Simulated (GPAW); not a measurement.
The system is SiO.

```
Si O
1.0
     0.00000    2.43364    2.43364
     2.43364    0.00000    2.43364
     2.43364    2.43364    0.00000
Si O
1 1
Direct
  0.75000 0.75000 0.75000
  0.00000 0.00000 0.00000
```

The cell was built by a generator and needn't be a form met in nature.

* Program: GPAW 26.7.0
* Task: relaxation of cell and atoms
* Functional: PBE
* Dispersion: D3(op)
* Potentials or basis: GPAW PAW data sets (gpaw-data 1.2.1)
* Cutoff: 800 eV
* Basis: pw
* k mesh: 9 × 9 × 9
* Occupations: fermi-dirac, width 0.05 eV
* Spin: no spin polarisation

At the start: pressure 6.8 GPa; volume 14.41 Å³/atom.

Problem. Where does the relaxation end?

Solution. Over 5 steps the energy falls by 12.5 meV/atom and the volume is 14.93 Å³/atom (+3.6 %); space group F-43m (No. 216, to 0.05 Å).

Step by step:
```
step  energy change (eV)  largest force (eV/Å)  pressure (GPa)  volume (Å³)
   1              0.0000                0.0000            6.79        28.83
   2             -0.0144                0.0000            4.91        29.21
   3             -0.0221                0.0000           -2.35        30.27
   4             -0.0250                0.0000           -0.27        29.91
   5             -0.0250                0.0000            0.03        29.87
```

Final structure:
```
Si O
1.0
     0.00000    2.46260    2.46260
     2.46260    0.00000    2.46260
     2.46260    2.46260    0.00000
Si O
1 1
Direct
  0.75000 0.75000 0.75000
  0.00000 0.00000 0.00000
```

Caveat: the real-space grid changes only in steps as the cell moves; pairwise dispersion overbinds metals, which lowers pressure and volume.

The GPAW run behind this (2 atoms in its input) took 66 s (wall time) on one thread of Arm Neoverse V1. The host was shared, so the time is rough.
